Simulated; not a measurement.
# Si: what a guessed cell relaxes into, part 2 of 3

Aim: relax a trial structure of Si and see where it ends.

DFT PBE, scalar-relativistic, plane waves, PAW.

## Step 3: Rough relaxation on the coarse mesh

input.yaml reads:

```yaml
crystal:
  lattice:
    - [1.977674, 0.0, 0.0]
    - [0.0, 3.152596, 0.0]
    - [0.0, 0.0, 14.0]
  atoms:
    - { symbol: Si, position: [0.5, 0.5, 0.5] }
  periodic: [true, true, false]
basis:
  ecutwfc: 420
kpoints:
  mp_grid: { grid: [8, 6, 1] }
hamiltonian:
  xc: pbe
scf:
  occupations: { method: gaussian, width: 0.1 }
  lower_state_search: "off"
output:
  forces: true
  stress: true
  eigenvalues: true
relax:
  adjacent_minimum: "off"
  f_tol: 0.04
  max_steps: 70
  cell: { stress_2d_tol: 0.16 }
```

Started as:

```sh
dft run input.yaml --threads 1 --pin off --max-ram 2048MiB --backend cpu --events-out ev --progress --plain --runs-dir out
```

Output:

```text
Warning: crystal.periodic: the lattice vector that does not repeat stood 0.000° off the slab's normal, 14.000 Å along it as the deck builds it. The run solves the slab on a vector along the normal, 23.800 Å long, with every atom where it was (on the deck's vector they left 14.00 Å outside them, and the widest stretch free of ions among them is 0.00 Å). A fractional position that the run reports is one of the run's cell, which starts as this one, and not of the deck's: it goes into a deck with that cell's vectors. The slab on that cell runs as it stands in a deck that lists each atom with its symbol and moment, types crystal.periodic and leaves out crystal.checkpoint, crystal.saddle_side, crystal.structure_sha256, crystal.space_group, crystal.setting, crystal.reduce_to_primitive, crystal.supercell, crystal.defects and each atom's wyckoff. Where those keys changed the vectors of the plane, lay the indices of each lattice_plane and lattice_line anew on these rows. Along the normal they count this vector already. An outside_sphere can name other atoms there (type this run's as sites). In the order of the run's atom list the slab is: crystal.lattice: [[1.977674, 0.0, 0.0], [0.0, 3.152596, 0.0], [0.0, 0.0, 23.8]]; position: [0.5, 0.5, 0.2941176470588235];
Warning: RAYON_NUM_THREADS=1 ignored (pool sized by the plan → 1); use --threads N
crystal.periodic: the lattice vector that does not repeat stood 0.000° off the slab's normal, 14.000 Å along it as the deck builds it. The run solves the slab on a vector along the normal, 23.800 Å long, with every atom where it was (on the deck's vector they left 14.00 Å outside them, and the widest stretch free of ions among them is 0.00 Å). A fractional position that the run reports is one of the run's cell, which starts as this one, and not of the deck's: it goes into a deck with that cell's vectors. The slab on that cell runs as it stands in a deck that lists each atom with its symbol and moment, types crystal.periodic and leaves out crystal.checkpoint, crystal.saddle_side, crystal.structure_sha256, crystal.space_group, crystal.setting, crystal.reduce_to_primitive, crystal.supercell, crystal.defects and each atom's wyckoff. Where those keys changed the vectors of the plane, lay the indices of each lattice_plane and lattice_line anew on these rows. Along the normal they count this vector already. An outside_sphere can name other atoms there (type this run's as sites). In the order of the run's atom list the slab is: crystal.lattice: [[1.977674, 0.0, 0.0], [0.0, 3.152596, 0.0], [0.0, 0.0, 23.8]]; position: [0.5, 0.5, 0.2941176470588235];
Engine: dft, x86_64-unknown-linux-gnu
Pseudopotentials: kind: paw
Pseudopotential: Si, paw, valence charge 4, recommended cutoff 420 eV (normal), Si.paw
Functional definition: PBE
  parameter kappa = 0.804
  parameter beta = 0.06672455060314922
  exchange = pbe_x(kappa = kappa, mu = beta*pi^2/3)
  correlation = pbe_c(beta = beta)
Crystal: 1 atoms, lattice volume = 148.388 Å³
Basis set: ecut = 420 eV, 2931 PW (Γ), exchange–correlation on 30×48×320 points (8 copies of the dense FFT grid, shifted against one another)
Bands: 6, of which v1, the nominal top of the filled ones, is band 2 counted from 1 (1 counted from 0)
Symmetry: 8 space group operations
Space group: Pmmm (ITA 47), of the structure as read, at distance tolerance 5.3e-5 Å
k-points: 20 of 48
Non-local potential: Si, projectors of the file, l = 0: 2, l = 1: 2, l = 2: 2
PAW form: soft (Blöchl's): semilocal exchange-correlation on the pseudo side does not see the compensation charge
PAW one-centre angular grid: Si, 110 points (default); XC on 64 Gauss nodes
Initial density: superposition of atomic densities (neutral atoms: chi_scale 0, normalization atom), corrected by the library's trained network
Initial wavefunctions: pseudopotential atomic-orbital guess
Functional: x = pbe(κ = 0.804, μ = 0.2195149727645171), c = pbe(β = 0.06672455060314922)
SCF iter   1: F=—  HF=-633.752721 eV  |F-HF|=—  |Δ(HF+E_count)|=         —  Δρ=1.38e-3  dr2=2.52e-3  ethr=1.77e-3  ⟨swp⟩=9.3  Hψ=1762  notcnv=0
preconditioner: auto → none  [insulator: Δε(μ)=0.381 eV  Ē_g=10.530 eV  σ=0.100 eV  W_gap=0.99  n_scr=10 (ndim 8)  ℏωp=6.1 eV  f_vac=0.776  D(μ)=0.04/eV (n_scr^D=0)  ε∞_Penn≈1.3]
SCF iter   2: F=—  HF=-633.753528 eV  |F-HF|=—  |Δ(HF+E_count)|=   8.07e-4  Δρ=6.27e-4  dr2=5.39e-4  ethr=6.31e-5  ⟨swp⟩=2.6  Hψ=328  notcnv=0
SCF iter   3: F=—  HF=-633.753800 eV  |F-HF|=—  |Δ(HF+E_count)|=   2.72e-4  Δρ=1.24e-4  dr2=3.77e-5  ethr=1.35e-5  ⟨swp⟩=2.8  Hψ=213  notcnv=0
SCF iter   4: F=—  HF=-633.753835 eV  |F-HF|=—  |Δ(HF+E_count)|=   3.44e-5  Δρ=3.73e-5  dr2=2.61e-6  ethr=9.42e-7  ⟨swp⟩=2.5  Hψ=172  notcnv=0
iter 5 did not close the SCF: its close was put off for the readings that it lacked (scf_convergence_deferred on its scf_iter line)
SCF iter   5: F=-633.753835 eV  HF=-633.753835 eV  |F-HF|=1.17e-8  |Δ(HF+E_count)|=   5.32e-7  Δρ=4.19e-6  dr2=2.17e-8  ethr=6.53e-8  ⟨swp⟩=2.6  Hψ=173  notcnv=0
iter 6 did not close the SCF: its close was put off until two iterations running show no level that it waits for move by more than its bar (scf_convergence_deferred on its scf_iter line)
SCF iter   6: F=-633.753835 eV  HF=-633.753835 eV  |F-HF|=1.33e-9  |Δ(HF+E_count)|=   1.56e-8  Δρ=1.73e-6  dr2=4.15e-9  ethr=5.42e-10  ⟨swp⟩=8.9  Hψ=988  notcnv=0
iter 7 did not close the SCF: its close was put off until two iterations running show no level that it waits for move by more than its bar (scf_convergence_deferred on its scf_iter line)
SCF iter   7: F=-633.753835 eV  HF=-633.753835 eV  |F-HF|=2.74e-10  |Δ(HF+E_count)|=  4.12e-10  Δρ=5.88e-7  dr2=5.88e-10  ethr=1.04e-10  ⟨swp⟩=3.5  Hψ=458  notcnv=0
SCF iter   8: F=-633.753835 eV  HF=-633.753835 eV  |F-HF|=9.09e-13  |Δ(HF+E_count)|=  1.43e-10  Δρ=7.58e-9  dr2=1.15e-13  ethr=1.47e-11  ⟨swp⟩=1.8  Hψ=391  notcnv=0
SCF 1 converged in 8 iterations: F = -633.753835 eV  dr2 = 1.15e-13
relax step   1: F+E_penalty+E_count = -633.75383513 eV  Δ(F+E_penalty+E_count) = +0.000e0 eV  max|allowed force component| = 0.000e0 eV/Å  Δτ_max = 0.0000 Å  P = +10.435 N/m  Ω = 148.388 Å³  fix = [c, alpha, beta]  reactions: c +0.000 N/m  (8 SCF iters, dr2 threshold 1.00e-7 eV, accepted)
Crystal: 1 atoms, lattice volume = 154.544 Å³
Basis set: ecut = 420 eV, 3051 PW (Γ), exchange–correlation on 30×48×320 points (8 copies of the dense FFT grid, shifted against one another)
Initial density: handed on by an earlier stage of this run
Initial wavefunctions: those handed on with the density
iter 1 solved again at ethr=1.04e-3 eV; its pass at ethr=3.10e-3 eV (dr2=4.18e-2 eV) is discarded
SCF iter   1: F=—  HF=-634.094883 eV  |F-HF|=—  |Δ(HF+E_count)|=         —  Δρ=4.44e-3  dr2=4.06e-2  ethr=1.04e-3  ⟨swp⟩=1.5  Hψ=1764  notcnv=0
preconditioner: auto → LDOS  [insulator: Δε(μ)=0.220 eV  Ē_g=10.049 eV  σ=0.100 eV  W_gap=0.87  n_scr=10 (ndim 8)  ℏωp=6.0 eV  f_vac=0.766  D(μ)=0.40/eV (n_scr^D=4)  ε∞_Penn≈1.4  β→1.0]
SCF iter   2: F=—  HF=-634.076456 eV  |F-HF|=—  |Δ(HF+E_count)|=   1.84e-2  Δρ=1.26e-3  dr2=1.97e-3  ethr=1.02e-3  ⟨swp⟩=3.0  Hψ=272  notcnv=0
SCF iter   3: F=—  HF=-634.076926 eV  |F-HF|=—  |Δ(HF+E_count)|=   4.70e-4  Δρ=1.59e-4  dr2=4.76e-5  ethr=4.92e-5  ⟨swp⟩=2.8  Hψ=240  notcnv=0
SCF iter   4: F=—  HF=-634.076993 eV  |F-HF|=—  |Δ(HF+E_count)|=   6.68e-5  Δρ=3.34e-5  dr2=1.41e-6  ethr=1.19e-6  ⟨swp⟩=2.7  Hψ=182  notcnv=0
iter 5 did not close the SCF: its close was put off until two iterations running show no level that it waits for move by more than its bar (scf_convergence_deferred on its scf_iter line)
SCF iter   5: F=-634.076998 eV  HF=-634.076998 eV  |F-HF|=1.15e-7  |Δ(HF+E_count)|=   5.41e-6  Δρ=4.42e-6  dr2=3.13e-8  ethr=2.50e-9  ⟨swp⟩=13.4  Hψ=1014  notcnv=0
iter 6 did not close the SCF: its close was put off until two iterations running show no level that it waits for move by more than its bar (scf_convergence_deferred on its scf_iter line)
SCF iter   6: F=-634.076998 eV  HF=-634.076998 eV  |F-HF|=8.49e-9  |Δ(HF+E_count)|=   1.13e-7  Δρ=4.91e-7  dr2=2.32e-10  ethr=7.83e-10  ⟨swp⟩=4.5  Hψ=598  notcnv=0
SCF iter   7: F=-634.076998 eV  HF=-634.076998 eV  |F-HF|=1.04e-9  |Δ(HF+E_count)|=   7.49e-9  Δρ=6.91e-8  dr2=3.68e-12  ethr=5.79e-12  ⟨swp⟩=2.5  Hψ=514  notcnv=0
SCF 2 converged in 7 iterations: F = -634.076998 eV  dr2 = 3.68e-12
relax step   2: F+E_penalty+E_count = -634.07699834 eV  Δ(F+E_penalty+E_count) = -3.232e-1 eV  max|allowed force component| = 0.000e0 eV/Å  Δτ_max = 0.0000 Å  P = +4.473 N/m  Ω = 154.544 Å³  energy of the carried Pulay correction = -9.869e-5 eV  fix = [c, alpha, beta]  reactions: c +0.000 N/m  (7 SCF iters, dr2 threshold 1.00e-7 eV, accepted)
Crystal: 1 atoms, lattice volume = 156.043 Å³
iter 1 solved again at ethr=4.75e-4 eV; its pass at ethr=3.10e-3 eV (dr2=1.90e-2 eV) is discarded
SCF iter   1: F=—  HF=-634.325680 eV  |F-HF|=—  |Δ(HF+E_count)|=         —  Δρ=2.89e-3  dr2=1.80e-2  ethr=4.75e-4  ⟨swp⟩=1.2  Hψ=1776  notcnv=0
preconditioner: auto → LDOS  [metal: Δε(μ)=0.058 eV  Ē_g=9.898 eV  σ=0.100 eV  W_gap=0.31  n_scr=10 (ndim 8)  ℏωp=5.9 eV  f_vac=0.763  D(μ)=1.25/eV (n_scr^D=8)  β→1.0]
SCF iter   2: F=—  HF=-634.316597 eV  |F-HF|=—  |Δ(HF+E_count)|=   9.08e-3  Δρ=9.19e-4  dr2=4.57e-4  ethr=4.51e-4  ⟨swp⟩=2.9  Hψ=220  notcnv=0
SCF iter   3: F=—  HF=-634.317725 eV  |F-HF|=—  |Δ(HF+E_count)|=   1.13e-3  Δρ=1.75e-4  dr2=6.67e-5  ethr=1.14e-5  ⟨swp⟩=3.0  Hψ=250  notcnv=0
SCF iter   4: F=—  HF=-634.317748 eV  |F-HF|=—  |Δ(HF+E_count)|=   2.26e-5  Δρ=3.49e-5  dr2=8.26e-7  ethr=1.67e-6  ⟨swp⟩=2.5  Hψ=184  notcnv=0
iter 5 did not close the SCF: its close was put off until two iterations running show no level that it waits for move by more than its bar (scf_convergence_deferred on its scf_iter line)
SCF iter   5: F=-634.317752 eV  HF=-634.317752 eV  |F-HF|=8.55e-8  |Δ(HF+E_count)|=   4.09e-6  Δρ=5.20e-6  dr2=4.86e-8  ethr=2.50e-9  ⟨swp⟩=12.9  Hψ=1020  notcnv=0
iter 6 did not close the SCF: its close was put off until two iterations running show no level that it waits for move by more than its bar (scf_convergence_deferred on its scf_iter line)
SCF iter   6: F=-634.317752 eV  HF=-634.317752 eV  |F-HF|=1.53e-8  |Δ(HF+E_count)|=   7.78e-8  Δρ=5.88e-7  dr2=4.38e-10  ethr=1.21e-9  ⟨swp⟩=4.7  Hψ=603  notcnv=0
SCF iter   7: F=-634.317752 eV  HF=-634.317752 eV  |F-HF|=2.65e-9  |Δ(HF+E_count)|=   1.27e-8  Δρ=1.33e-7  dr2=1.21e-11  ethr=1.10e-11  ⟨swp⟩=2.5  Hψ=556  notcnv=0
SCF 3 converged in 7 iterations: F = -634.317752 eV  dr2 = 1.21e-11
relax step   3: F+E_penalty+E_count = -634.31775170 eV  Δ(F+E_penalty+E_count) = -2.408e-1 eV  max|allowed force component| = 0.000e0 eV/Å  Δτ_max = 0.0000 Å  P = -0.122 N/m  Ω = 156.043 Å³  energy of the carried Pulay correction = -1.175e-4 eV  fix = [c, alpha, beta]  reactions: c +0.000 N/m  (7 SCF iters, dr2 threshold 1.00e-7 eV, accepted)
[... from here on, the SCF cycles and remarks between the steps are left out ...]
relax step   4: F+E_penalty+E_count = -634.52478954 eV  Δ(F+E_penalty+E_count) = -2.070e-1 eV  max|allowed force component| = 0.000e0 eV/Å  Δτ_max = 0.0000 Å  P = -1.185 N/m  Ω = 152.435 Å³  energy of the carried Pulay correction = -5.364e-5 eV  fix = [c, alpha, beta]  reactions: c +0.000 N/m  (7 SCF iters, dr2 threshold 1.00e-7 eV, accepted)
relax step   5: F+E_penalty+E_count = -634.72193376 eV  Δ(F+E_penalty+E_count) = -1.971e-1 eV  max|allowed force component| = 0.000e0 eV/Å  Δτ_max = 0.0000 Å  P = -2.011 N/m  Ω = 148.064 Å³  energy of the carried Pulay correction = +2.440e-5 eV  fix = [c, alpha, beta]  reactions: c +0.000 N/m  (7 SCF iters, dr2 threshold 1.00e-7 eV, accepted)
relax step   6: F+E_penalty+E_count = -634.82630366 eV  Δ(F+E_penalty+E_count) = -1.044e-1 eV  max|allowed force component| = 0.000e0 eV/Å  Δτ_max = 0.0000 Å  P = -0.899 N/m  Ω = 141.378 Å³  energy of the carried Pulay correction = +1.444e-4 eV  fix = [c, alpha, beta]  reactions: c +0.000 N/m  (8 SCF iters, dr2 threshold 1.00e-7 eV, accepted)
relax step   7: F+E_penalty+E_count = -634.83570432 eV  Δ(F+E_penalty+E_count) = -9.401e-3 eV  max|allowed force component| = 0.000e0 eV/Å  Δτ_max = 0.0000 Å  P = -0.297 N/m  Ω = 139.134 Å³  energy of the carried Pulay correction = +1.855e-4 eV  fix = [c, alpha, beta]  reactions: c +0.000 N/m  (8 SCF iters, dr2 threshold 1.00e-7 eV, accepted)
relax step   8: F+E_penalty+E_count = -634.83222542 eV  Δ(F+E_penalty+E_count) = +3.479e-3 eV  max|allowed force component| = 0.000e0 eV/Å  Δτ_max = 0.0000 Å  P = +1.808 N/m  Ω = 133.968 Å³  energy of the carried Pulay correction = +2.831e-4 eV  fix = [c, alpha, beta]  (7 SCF iters, dr2 threshold 1.00e-7 eV, rejected (line search))
relax step   9: F+E_penalty+E_count = -634.84185501 eV  Δ(F+E_penalty+E_count) = -6.151e-3 eV  max|allowed force component| = 0.000e0 eV/Å  Δτ_max = 0.0000 Å  P = +0.075 N/m  Ω = 137.749 Å³  energy of the carried Pulay correction = +2.119e-4 eV  fix = [c, alpha, beta]  reactions: c +0.000 N/m  (11 SCF iters, accepted)
relax step  10: F+E_penalty+E_count = -634.84303752 eV  Δ(F+E_penalty+E_count) = -1.183e-3 eV  max|allowed force component| = 0.000e0 eV/Å  Δτ_max = 0.0000 Å  P = +0.058 N/m  Ω = 137.678 Å³  energy of the carried Pulay correction = +2.138e-4 eV  fix = [c, alpha, beta]  reactions: c +0.000 N/m  (7 SCF iters, dr2 threshold 1.00e-7 eV, accepted)
relax step  11: F+E_penalty+E_count = -634.83893097 eV  Δ(F+E_penalty+E_count) = +4.107e-3 eV  max|allowed force component| = 0.000e0 eV/Å  Δτ_max = 0.0000 Å  P = +0.253 N/m  Ω = 137.448 Å³  energy of the carried Pulay correction = +2.197e-4 eV  fix = [c, alpha, beta]  (8 SCF iters, dr2 threshold 1.00e-7 eV, rejected (line search))
relax step  12: F+E_penalty+E_count = -634.84345427 eV  Δ(F+E_penalty+E_count) = -4.167e-4 eV  max|allowed force component| = 0.000e0 eV/Å  Δτ_max = 0.0000 Å  P = +0.021 N/m  Ω = 137.718 Å³  energy of the carried Pulay correction = +2.135e-4 eV  fix = [c, alpha, beta]  reactions: c +0.000 N/m  (9 SCF iters, accepted)
relax step  13: F+E_penalty+E_count = -634.84652505 eV  Δ(F+E_penalty+E_count) = -3.071e-3 eV  max|allowed force component| = 0.000e0 eV/Å  Δτ_max = 0.0000 Å  P = +0.083 N/m  Ω = 137.718 Å³  fix = [c, alpha, beta]  reactions: c +0.000 N/m  stress off target by 2.34e-1 N/m on what of the cell is left free  SCF on the basis re-selected at this cell (its energy is not comparable with the rows above)  (7 SCF iters)
relax step  14: F+E_penalty+E_count = -634.84662680 eV  Δ(F+E_penalty+E_count) = -1.018e-4 eV  max|allowed force component| = 0.000e0 eV/Å  Δτ_max = 0.0000 Å  P = +0.005 N/m  Ω = 137.908 Å³  energy of the carried Pulay correction = -4.009e-6 eV  fix = [c, alpha, beta]  reactions: c +0.000 N/m  (6 SCF iters, dr2 threshold 1.00e-7 eV, accepted)
iter 1 solved again at ethr=9.04e-7 eV; its pass at ethr=3.10e-3 eV (dr2=3.61e-5 eV) is discarded
SCF iter   1: F=—  HF=-634.846602 eV  |F-HF|=—  |Δ(HF+E_count)|=         —  Δρ=1.94e-6  dr2=2.90e-9  ethr=9.04e-7  ⟨swp⟩=4.7  Hψ=2205  notcnv=0
eigensolver tolerance schedule: the retry pair's looser diagonalisation over-reported the residual by 12467.07 of it (diagonalisation noise at an unbounded share of the residual, at the tolerance the schedule requests for it); recorded, not acted on — ethr = c·dr2/N_el stays at c = 1.0e-1
preconditioner: auto → LDOS  [insulator: Δε(μ)=0.153 eV  Ē_g=10.241 eV  σ=0.100 eV  W_gap=0.51  n_scr=10 (ndim 8)  ℏωp=6.3 eV  f_vac=0.765  D(μ)=1.25/eV (n_scr^D=8)  ε∞_Penn≈1.4  β→1.0]
SCF iter   2: F=—  HF=-634.846630 eV  |F-HF|=—  |Δ(HF+E_count)|=   2.78e-5  Δρ=1.85e-6  dr2=2.22e-9  ethr=7.25e-11  ⟨swp⟩=5.3  Hψ=277  notcnv=0
SCF iter   3: F=—  HF=-634.846630 eV  |F-HF|=—  |Δ(HF+E_count)|=   3.11e-8  Δρ=8.48e-7  dr2=5.81e-10  ethr=5.56e-11  ⟨swp⟩=1.0  Hψ=120  notcnv=0
SCF iter   4: F=—  HF=-634.846630 eV  |F-HF|=—  |Δ(HF+E_count)|=   3.02e-8  Δρ=3.54e-7  dr2=1.07e-10  ethr=1.45e-11  ⟨swp⟩=2.1  Hψ=163  notcnv=0
iter 5 met the thresholds in force, and the SCF goes on: an eigenvalue changes by 1.78 meV, over its tolerance of 1.02 meV (output.eigenvalues, Limitations)
SCF iter   5: F=-634.846630 eV  HF=-634.846630 eV  |F-HF|=5.39e-10  |Δ(HF+E_count)|=   8.93e-9  Δρ=1.49e-7  dr2=2.64e-11  ethr=2.56e-12  ⟨swp⟩=9.9  Hψ=803  notcnv=0
SCF iter   6: F=-634.846630 eV  HF=-634.846630 eV  |F-HF|=2.34e-11  |Δ(HF+E_count)|=  5.17e-10  Δρ=9.20e-8  dr2=1.02e-11  ethr=1.00e-12  ⟨swp⟩=3.9  Hψ=487  notcnv=0
SCF 15 converged in 6 iterations: F = -634.846630 eV  dr2 = 1.02e-11
relax step  15: F+E_penalty+E_count = -634.84662984 eV  Δ(F+E_penalty+E_count) = -3.035e-6 eV  max|allowed force component| = 0.000e0 eV/Å  Δτ_max = 0.0000 Å  P = +0.005 N/m  Ω = 137.908 Å³  fix = [c, alpha, beta]  reactions: c +0.000 N/m  stress off target by 1.35e-2 N/m on what of the cell is left free  SCF on the basis re-selected at this cell (its energy is not comparable with the rows above)  (6 SCF iters)
basis re-selected at this cell: Δ(F+E_penalty+E_count) = -3.035e-6 eV, ΔP = +0.000 N/m vs the last step (what re-selecting the basis moved, of the pressure what is left beyond the Pulay correction that the steps carried, after the strain that the cell walked since its last selection, with what the two solves' SCF thresholds leave and, on support functions, any second-order correction that the steps lacked; it is no measure of the basis error at this ecutwfc). This SCF's stress stands 1.35e-2 N/m from its target on what of the cell is left free (relax.cell.stress_2d_tol is 1.60e-1 N/m) and its largest allowed force component is 0.00e0 eV/Å (relax.f_tol is 4.00e-2 eV/Å): within both
SCF converged after 6 iterations
an eigenvalue changed by more than its tolerance at an iteration that met the thresholds in force, so the SCF went on 1 time: the last check found none over its tolerance
Free energy (F): -634.846630 eV
Harris-Foulkes:  -634.846630 eV  (|F-HF|=2.34e-11)
Internal energy: -634.840381 eV  (E = F + TS)
E sigma→0 (E₀):  -634.843505 eV
Entropy (-TS):   -0.006249 eV (-6.249 meV/atom)
Fermi energy:    -4.950053 eV
--- Per-component energies (eV) ---
  E_band       = -37.987825
  E_kinetic    = 39.056109
  E_local      = -1324.004232  (includes V_loc(G=0)·N_el)
  E_nonlocal   = 25.943632
  E_hartree    = 634.425784
  E_xc         = -54.492184
  E_vxc        = -45.739451  (∫ρ·V_xc dr)
  E_paw        = -512.380963  (= ΣΔE_a)
  E_vpaw       = -2.095430  (= ΣTr[D̂ρ^β])
  E_aug_tail   = 0.000007  (compensation charges beyond the density's cutoff)
  E_ewald      = 556.611468
  E_smearing   = -0.006249  (= −TS)
  E_closure    = -0.000000  (closes the sum)
  Σ components = -634.846630   (vs F -634.846630, Δ=0.00e0)
--- Forces (eV/Å), atoms counted from 1 ---
  atom   1  Si    -0.00000000     0.00000000     0.00000000
  max |Σ_I F_I| component: 1.97e-31 eV/Å
--- 2D stress c σ (N/m, compression-positive) ---
       -0.003215       0.000000       0.000000
        0.000000       0.013518       0.000000
        0.000000       0.000000       0.000000
  P = ½ c Tr σ = 0.0052 N/m
--- Band table (eV; the first three rows and the last of 20) ---
  k-point 0: bands = ["-16.3318", "-7.9402", "-1.6419 (-1.6420°)", "-0.2569 (-0.2738°)", "0.4059", "0.9010"]
  k-point 1: bands = ["-15.6668", "-7.3051", "-1.1237 (-1.1238°)", "-0.5049 (-0.5050°)", "0.4352", "1.1153"]
  k-point 2: bands = ["-13.6980", "-6.0133", "-5.4516", "1.1326 (1.1326°)", "2.3833", "3.0491"]
  k-point 19: bands = ["-5.9815", "-5.4709", "-3.4417", "-1.6711", "1.4295", "4.0631"]
  ° read free of the cell's end (the report's vacuum.weakly_bound_levels)
--- Relaxed structure (13 steps of the walk, 11 accepted, 2 SCFs on fresh bases) ---
  F+E_penalty+E_count = -634.84662984 eV   max|allowed force component| = 0.000e0 eV/Å   (the final SCF, on the basis selected at the relaxed cell)
  cell:  # Å, volume = 137.9081 Å³
    - [2.371105931011447, 0.0, 0.0]
    - [0.0, 2.4437784033111516, 0.0]
    - [0.0, 0.0, 23.8]
  atoms:
    - { symbol: Si, position: [0.5000000000000001, 0.5, 0.29411764705882354] }
```

It took 49 s on 1 thread of Intel Xeon Platinum 8259CL at 2.50GHz (Skylake/Cascade Lake), shared host; peak memory 0.41 GiB.

The steps of the relaxation:

| step | energy from step 1 (eV/cell) | largest force component (eV/Å) | area (Å²) |
| --- | --- | --- | --- |
| 1 | 0.0000 | 0.0000 | 6.235 |
| 2 | -0.3232 | 0.0000 | 6.493 |
| 3 | -0.5639 | 0.0000 | 6.556 |
| 4 | -0.7710 | 0.0000 | 6.405 |
| 5 | -0.9681 | 0.0000 | 6.221 |
| 6 | -1.0725 | 0.0000 | 5.940 |
| 7 | -1.0819 | 0.0000 | 5.846 |
| 8 | -1.0784 | 0.0000 | 5.629 |
| 9 | -1.0880 | 0.0000 | 5.788 |
| 10 | -1.0892 | 0.0000 | 5.785 |
| 11 | -1.0851 | 0.0000 | 5.775 |
| 12 | -1.0896 | 0.0000 | 5.786 |
| 13 | -1.0927 | 0.0000 | 5.786 |
| 14 | -1.0928 | 0.0000 | 5.794 |
| 15 | -1.0928 | 0.0000 | 5.794 |

Step 1 is the start. The plane-wave basis is chosen anew at steps 13, 15, where the geometry repeats and the energy can jump. Not accepted: steps 8, 11. The program itself set the box along c to 23.8 Å, to cut off the images.

|  | before | after |
| --- | --- | --- |
| a (Å) | 1.978 | 2.371 |
| b (Å) | 3.153 | 2.444 |
| γ (°) | 90.0 | 90.0 |
| area (Å²/atom) | 6.23 | 5.79 |
| thickness between outermost nuclei (Å) | 0.00 | 0.00 |
| shortest distance (Å) | 1.978 | 2.371 |
| layer group | pmmm (No. 37) | pmmm (No. 37) |

(Continued in part 3 of 3.)
